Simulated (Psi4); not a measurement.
# SVWN5/6-31G(d) (spherical functions) run of C2H7AlO (SMILES C[CH2][AlH][OH]), part 2 of 2

Psi4 1.11. Earlier steps stand in the parts before.

## (3) The doublet cation

calc.py reads:

```python
import psi4

psi4.set_memory('2200 MB')
psi4.set_num_threads(1)
psi4.set_output_file('c2h7alo.out', False)

geom = psi4.geometry("""
1 2
C     -1.111600     0.829400     0.106400
C      0.175900     0.388000     0.802000
Al     1.254500    -0.947900    -0.137800
O      0.762600    -1.576800    -1.639300
H     -1.791000    -0.011900    -0.058700
H     -1.662600     1.575000     0.687600
H     -0.910600     1.273300    -0.872900
H     -0.049300    -0.010000     1.800700
H      0.818800     1.256800     0.997900
H      2.622300    -1.522700     0.412400
H     -0.043800    -1.310100    -2.077800
symmetry c1
""")

psi4.set_options({
    'basis': '6-31G*',
    'reference': 'uks',
    'puream': True,
    'e_convergence': 1e-09,
    'd_convergence': 1e-08,
    'scf_type': 'pk',
    'dft_radial_points': 99,
    'dft_spherical_points': 590,
    'maxiter': 100,
})

e, wfn = psi4.gradient('scf', dft_functional={"name": "SVWN5", "x_functionals": {"LDA_X": {}}, "c_functionals": {"LDA_C_VWN": {}}}, molecule=geom, return_wfn=True)
psi4.oeprop(wfn, 'WIBERG_LOWDIN_INDICES', 'QUADRUPOLE', 'MAYER_INDICES', title='SCF')
print('gradient / Eh bohr^-1')
print(e.np.round(6))
print(f'energy = {wfn.energy():.10f} Eh')
```

Launch:

```console
$ python calc.py
```

c2h7alo.out:

```text
Psi4 1.11 release

gradient() will perform analytic gradient computation.

   => Loading Basis Set <=

    Name: 6-31G*
    Role: ORBITAL
    Keyword: BASIS

         ---------------------------------------------------------
                                   SCF
                              UKS Reference
                        1 Threads,   2098 MiB Core
         ---------------------------------------------------------

  ==> Geometry <==

    Molecular point group: c1
    Full point group: C1

    Geometry (in Angstrom), charge = 1, multiplicity = 2:

       Center              X                  Y                   Z               Mass
    ------------   -----------------  -----------------  -----------------  -----------------
         C           -1.568076421082     1.301195458363     0.351452823313    12.000000000000
         C           -0.280576421082     0.859795458363     1.047052823313    12.000000000000
         AL           0.798023578918    -0.476104541637     0.107252823313    26.981538530000
[... 7 lines of this table left out ...]
         H           -0.500276421082    -0.838304541637    -1.832747176687     1.007825032230

  Running in c1 symmetry.

  Rotational constants: A =      0.33994  B =      0.11722  C =      0.09002 [cm^-1]
  Rotational constants: A =  10191.22948  B =   3514.05934  C =   2698.73690 [MHz]
  Nuclear repulsion =  154.697806134129877

  Charge       = 1
  Multiplicity = 2
  Electrons    = 39
  Nalpha       = 20
  Nbeta        = 19

  ==> Algorithm <==

  SCF Algorithm Type is PK.
  DIIS enabled.
  MOM disabled.
  Fractional occupation disabled.
  Guess Type is SAD.
  Energy threshold   = 1.00e-09
  Density threshold  = 1.00e-08
  Integral threshold = 1.00e-12

  ==> Primary Basis <==

  Basis Set: 6-31G*
    Blend: 6-31G*
    Number of shells: 40
    Number of basis functions: 74
    Number of Cartesian functions: 78
    Spherical Harmonics?: true
    Max angular momentum: 2

  ==> DFT Potential <==

   => LibXC <=

    Version 7.1.2

   => Composite Functional: SVWN5 <=

    Slater exchange
    Vosko, Wilk & Nusair (VWN5)

    Deriv               =              1
    GGA                 =          FALSE
    Meta                =          FALSE

    Exchange Hybrid     =          FALSE
    MP2 Hybrid          =          FALSE

   => Exchange Functionals <=

    1.0000         XC_LDA_X

   => Correlation Functionals <=

    1.0000     XC_LDA_C_VWN

   => LibXC Density Thresholds  <==

    XC_LDA_C_VWN:  1.00E-15
    XC_LDA_X:  1.00E-15

   => Molecular Quadrature <=

    Radial Scheme          =       TREUTLER
    Pruning Scheme         =           NONE
    Nuclear Scheme         =       TREUTLER

    Blocking Scheme        =         OCTREE
    BS radius alpha        =              1
    Pruning alpha          =              1
    Radial Points          =             99
    Spherical Points       =            590
    Total Points           =         607089
    Total Blocks           =           4272
    Max Points             =            256
    Max Functions          =             72
    Weights Tolerance      =       1.00E-15

  ==> Integral Setup <==

  Using in-core PK algorithm.
   Calculation information:
      Number of atoms:                  11
      Number of AO shells:              40
      Number of primitives:            100
      Number of atomic orbitals:        78
      Number of basis functions:        74

      Integral cutoff                 1.00e-12
      Number of threads:                 1

  Performing in-core PK
  Using 7703400 doubles for integral storage.
  We computed 309567 shell quartets total.
  Whereas there are 336610 unique shell quartets.

  ==> DiskJK: Disk-Based J/K Matrices <==

    J tasked:                  Yes
    K tasked:                   No
    wK tasked:                  No
    Memory [MiB]:             1305
    Schwarz Cutoff:          1E-12

  Cached 100.0% of DFT collocation blocks in 0.262 [GiB].

  Minimum eigenvalue in the overlap matrix is 8.1734657407E-03.
  Reciprocal condition number of the overlap matrix is 1.5382801094E-03.
    Using symmetric orthogonalization.

  ==> Pre-Iterations <==

  SCF Guess: Superposition of Atomic Densities via on-the-fly atomic UHF (no occupation information).

   -------------------------
    Irrep   Nso     Nmo
   -------------------------
     A         74      74
   -------------------------
    Total      74      74
   -------------------------

  ==> Iterations <==

                        Total Energy        Delta E     RMS |[F,P]|

   @UKS iter SAD:  -395.01999578291628   -3.95020e+02   0.00000e+00
   @UKS iter   1:  -394.70843264420188    3.11563e-01   1.54327e-02 ADIIS/DIIS
   @UKS iter   2:  -390.73019777346997    3.97823e+00   3.57816e-02 ADIIS/DIIS
   @UKS iter   3:  -395.10754092838266   -4.37734e+00   8.62604e-03 ADIIS/DIIS
   @UKS iter   4:  -394.94437569383530    1.63165e-01   1.09273e-02 ADIIS/DIIS
   @UKS iter   5:  -395.35321157476153   -4.08836e-01   2.59964e-03 ADIIS/DIIS
   @UKS iter   6:  -395.37030943507705   -1.70979e-02   1.12691e-03 ADIIS/DIIS
   @UKS iter   7:  -395.37587345062946   -5.56402e-03   5.86629e-04 ADIIS/DIIS
   @UKS iter   8:  -395.37828120081986   -2.40775e-03   1.59419e-04 ADIIS/DIIS
   @UKS iter   9:  -395.37837478448631   -9.35837e-05   5.74981e-05 DIIS
   @UKS iter  10:  -395.37838626892108   -1.14844e-05   2.95883e-05 DIIS
   @UKS iter  11:  -395.37838895732875   -2.68841e-06   7.65244e-06 DIIS
   @UKS iter  12:  -395.37838919162067   -2.34292e-07   2.15097e-06 DIIS
   @UKS iter  13:  -395.37838920135528   -9.73461e-09   1.60770e-06 DIIS
   @UKS iter  14:  -395.37838921107118   -9.71590e-09   1.98241e-07 DIIS
   @UKS iter  15:  -395.37838921125882   -1.87640e-10   5.81468e-08 DIIS
   @UKS iter  16:  -395.37838921127218   -1.33582e-11   8.51824e-09 DIIS
  Energy and wave function converged.
[... 8 lines left out ...]
   @Spin Contamination Metric:   2.156926552E-03
   @S^2 Expected:                7.500000000E-01
   @S^2 Observed:                7.521569266E-01
   @S   Expected:                5.000000000E-01
   @S   Observed:                5.000000000E-01
[... 41 lines left out ...]
    Final Occupation by Irrep:
[... 6 lines left out ...]
  @UKS Final Energy:  -395.37838921127218
[... 3 lines left out ...]
    Nuclear Repulsion Energy =            154.6978061341298769
    One-Electron Energy =                -846.0431145281260115
    Two-Electron Energy =                 333.9784825433358719
    DFT Exchange-Correlation Energy =     -38.0115633606119516
    Empirical Dispersion Energy =           0.0000000000000000
    VV10 Nonlocal Energy =                  0.0000000000000000
    Total Energy =                       -395.3783892112721787
[... 23 lines left out ...]
 Dipole X            :          4.2240394           -4.6868172           -0.4627778
 Dipole Y            :         -3.8924388            4.7045078            0.8120690
 Dipole Z            :         -1.5578064            2.3355370            0.7777305
[... 92 lines left out ...]
    Weights Tolerance      =       1.00E-15
[... 23 lines left out ...]
 Dipole X            :          4.2240394           -4.6868172           -0.4627778
 Dipole Y            :         -3.8924388            4.7045078            0.8120690
 Dipole Z            :         -1.5578064            2.3355370            0.7777305
[... 65 lines left out ...]
                11

    1     0.00095468157378
    2    -0.00025072033079
    3     0.01040047449935
    4     0.35857841131357
    5     0.00014405766639
    6     0.00007867851086
    7     0.00012990020011
    8    -0.00003195835297
    9    -0.00003286576449
   10     0.00253097352718
   11     0.00000000000000

  Beta Contribution:
  Irrep: 1 Size: 11 x 11

                 1                   2                   3                   4                   5

    1     0.00000000000000     0.58064355110495     0.04091551821889     0.02103251988240     0.44373213662351
    2     0.58064355110495     0.00000000000000     0.26120977914377     0.03977440159372     0.00078492206375
    3     0.04091551821889     0.26120977914377     0.00000000000000     0.68195283243846     0.00304721511827
[... 7 lines of this table left out ...]
   11     0.00052050789564     0.00217384019999     0.01339113196762     0.35623196254922     0.00006995978188

                 6                   7                   8                   9                  10

    1     0.35787068260225     0.44357046134863    -0.00297180588044    -0.00298038485615     0.01421482388092
    2     0.02670912480242     0.00081198206566     0.42096159323374     0.42111259865363     0.04222904930899
    3     0.01225334263256     0.00304955005439     0.01104109233228     0.01098235228365     0.34603276370572
[... 7 lines of this table left out ...]
   11     0.00039712030740     0.00006193431533     0.00013629883051     0.00013327591171     0.00040741057171

                11

    1     0.00052050789564
    2     0.00217384019999
    3     0.01339113196762
    4     0.35623196254922
    5     0.00006995978188
    6     0.00039712030740
    7     0.00006193431533
    8     0.00013629883051
    9     0.00013327591171
   10     0.00040741057171
   11     0.00000000000000

  Atomic Valences:

 #  #
 Irrep: 1
      1:    3.776240426711619
      2:    3.634362743391185
      3:    2.963924184373452
      4:    2.136694692068004
      5:    0.896096181478464
      6:    0.874172629850805
      7:    0.895904952709033
      8:    0.873120101328296
      9:    0.873125718780874
     10:    0.951554496075068
     11:    0.746025075173990

  Wiberg Bond Indices using Orthogonal Lowdin Orbitals:

  Total Bond Index:
  Irrep: 1 Size: 11 x 11

                 1                   2                   3                   4                   5

    1     0.00000000000000     1.19601150810594     0.09697341674124     0.02899448581465     0.91123605543051
    2     1.19601150810594     0.00000000000000     0.82196121198452     0.08019981907205     0.02453609796677
    3     0.09697341674124     0.82196121198452     0.00000000000000     1.50850437317997     0.01245284827499
[... 7 lines of this table left out ...]
   11     0.00104875462032     0.00233253948251     0.03107829564666     0.84243204230588     0.00016877512762

                 6                   7                   8                   9                  10

    1     0.83273477639825     0.91112755680213     0.02110498549031     0.02110502664379     0.01635009329573
    2     0.05068107490432     0.02455740636013     0.85702351546086     0.85722691867502     0.06436309834234
    3     0.02150047739979     0.01244341438877     0.05545198668833     0.05534553610330     0.82373135052923
[... 7 lines of this table left out ...]
   11     0.00042113754502     0.00015988144831     0.00008407844944     0.00008181257699     0.00386021604220

                11

    1     0.00104875462032
    2     0.00233253948251
    3     0.03107829564666
    4     0.84243204230588
    5     0.00016877512762
    6     0.00042113754502
    7     0.00015988144831
    8     0.00008407844944
    9     0.00008181257699
   10     0.00386021604220
   11     0.00000000000000

  Alpha Contribution:
  Irrep: 1 Size: 11 x 11

                 1                   2                   3                   4                   5

    1     0.00000000000000     0.56495227668598     0.03471312355544     0.00282804949966     0.46215821729843
    2     0.56495227668598     0.00000000000000     0.50229528279174     0.01516330021194     0.01113008213772
    3     0.03471312355544     0.50229528279174     0.00000000000000     0.71971745835264     0.00517865870080
[... 7 lines of this table left out ...]
   11     0.00039815930568     0.00028035672599     0.01500858516360     0.42210694118398     0.00007712150382

                 6                   7                   8                   9                  10

    1     0.46584426984304     0.46216107122549     0.01014208214698     0.01014135327324     0.00244026725852
    2     0.01159861214144     0.01112933124333     0.43859252008151     0.43861328668683     0.01110326064804
    3     0.00725177312093     0.00516777893595     0.02320666693640     0.02317802331870     0.47942076296382
[... 7 lines of this table left out ...]
   11     0.00006267348948     0.00007093476360     0.00000219056289     0.00000222182956     0.00296500270415

                11

    1     0.00039815930568
    2     0.00028035672599
    3     0.01500858516360
    4     0.42210694118398
    5     0.00007712150382
    6     0.00006267348948
    7     0.00007093476360
    8     0.00000219056289
    9     0.00000222182956
   10     0.00296500270415
   11     0.00000000000000

  Beta Contribution:
  Irrep: 1 Size: 11 x 11

                 1                   2                   3                   4                   5

    1     0.00000000000000     0.63105923141996     0.06226029318580     0.02616643631499     0.44907783813209
    2     0.63105923141996     0.00000000000000     0.31966592919278     0.06503651886011     0.01340601582905
    3     0.06226029318580     0.31966592919278     0.00000000000000     0.78878691482733     0.00727418957419
[... 7 lines of this table left out ...]
   11     0.00065059531464     0.00205218275653     0.01606971048306     0.42032510112190     0.00009165362380

                 6                   7                   8                   9                  10

    1     0.36689050655521     0.44896648557663     0.01096290334333     0.01096367337055     0.01390982603721
    2     0.03908246276288     0.01342807511680     0.41843099537935     0.41861363198819     0.05325983769430
    3     0.01424870427885     0.00727563545282     0.03224531975194     0.03216751278460     0.34431058756541
[... 7 lines of this table left out ...]
   11     0.00035846405554     0.00008894668471     0.00008188788656     0.00007959074743     0.00089521333805

                11

    1     0.00065059531464
    2     0.00205218275653
    3     0.01606971048306
    4     0.42032510112190
    5     0.00009165362380
    6     0.00035846405554
    7     0.00008894668471
    8     0.00008188788656
    9     0.00007959074743
   10     0.00089521333805
   11     0.00000000000000

  Atomic Valences:

 #  #
 Irrep: 1
      1:    4.036686659342862
      2:    3.978893190354468
      3:    3.439442910936793
      4:    2.544911659644102
      5:    0.982131554876249
      6:    0.958105943344924
      7:    0.982043497969418
      8:    0.964834453994322
      9:    0.964868510512072
     10:    0.974958708765107
     11:    0.881667533244962
```

On the terminal:

```text
gradient / Eh bohr^-1
[[-3.2983e-02  3.1496e-02  1.3900e-02]
 [ 5.0286e-02 -4.3634e-02 -1.4378e-02]
 [-8.6930e-03  1.9407e-02  2.1063e-02]
 [-1.2760e-02 -7.4500e-03 -2.5164e-02]
 [ 8.9080e-03  4.5580e-03 -3.2710e-03]
 [ 3.4280e-03 -1.0453e-02 -1.2759e-02]
 [-4.3100e-04 -9.0810e-03  5.4010e-03]
 [-2.9810e-03  1.7573e-02 -4.7250e-03]
 [-1.6521e-02 -2.2040e-03  7.8200e-03]
 [-6.5810e-03 -9.7000e-05 -7.1270e-03]
 [ 1.8335e-02 -1.1100e-04  1.9255e-02]]
energy = -395.3783892113 Eh
```

It took 21 s on 1 thread of AMD EPYC 9R45 (Zen 5), shared host; peak memory 0.58 GiB.

## (4) What came out

This closing draws on all 2 parts.

At SVWN5/6-31G* (spherical functions):

| quantity | value |
| --- | --- |
| singlet C2H7AlO: total energy | -395.71806 Eh |
| singlet C2H7AlO: dipole moment | 2.09 D |
| singlet C2H7AlO: HOMO energy | -6.05 eV |
| singlet C2H7AlO: LUMO energy | -1.20 eV |
| singlet C2H7AlO: HOMO–LUMO gap | 4.86 eV |
| singlet C2H7AlO: largest force on an atom | 0.920 eV/Å |
| doublet cation: total energy | -395.37839 Eh |
| doublet cation: HOMO energy (highest over α and β) | -13.02 eV |
| doublet cation: LUMO energy (lowest over α and β) | -12.39 eV |
| doublet cation: ⟨S²⟩ | 0.752 |
| doublet cation: largest force on an atom | 3.502 eV/Å |
| vertical ionisation energy (to the doublet cation) | 9.243 eV |

In words: The vertical ionisation energy comes to 9.24 eV (892 kJ/mol). The largest force (singlet C2H7AlO) is 0.92 eV/Å: the shape isn't a stationary point for this species at this level. −ε(HOMO) before ionisation, 6.05 eV, is 3.19 eV below this ionisation energy.
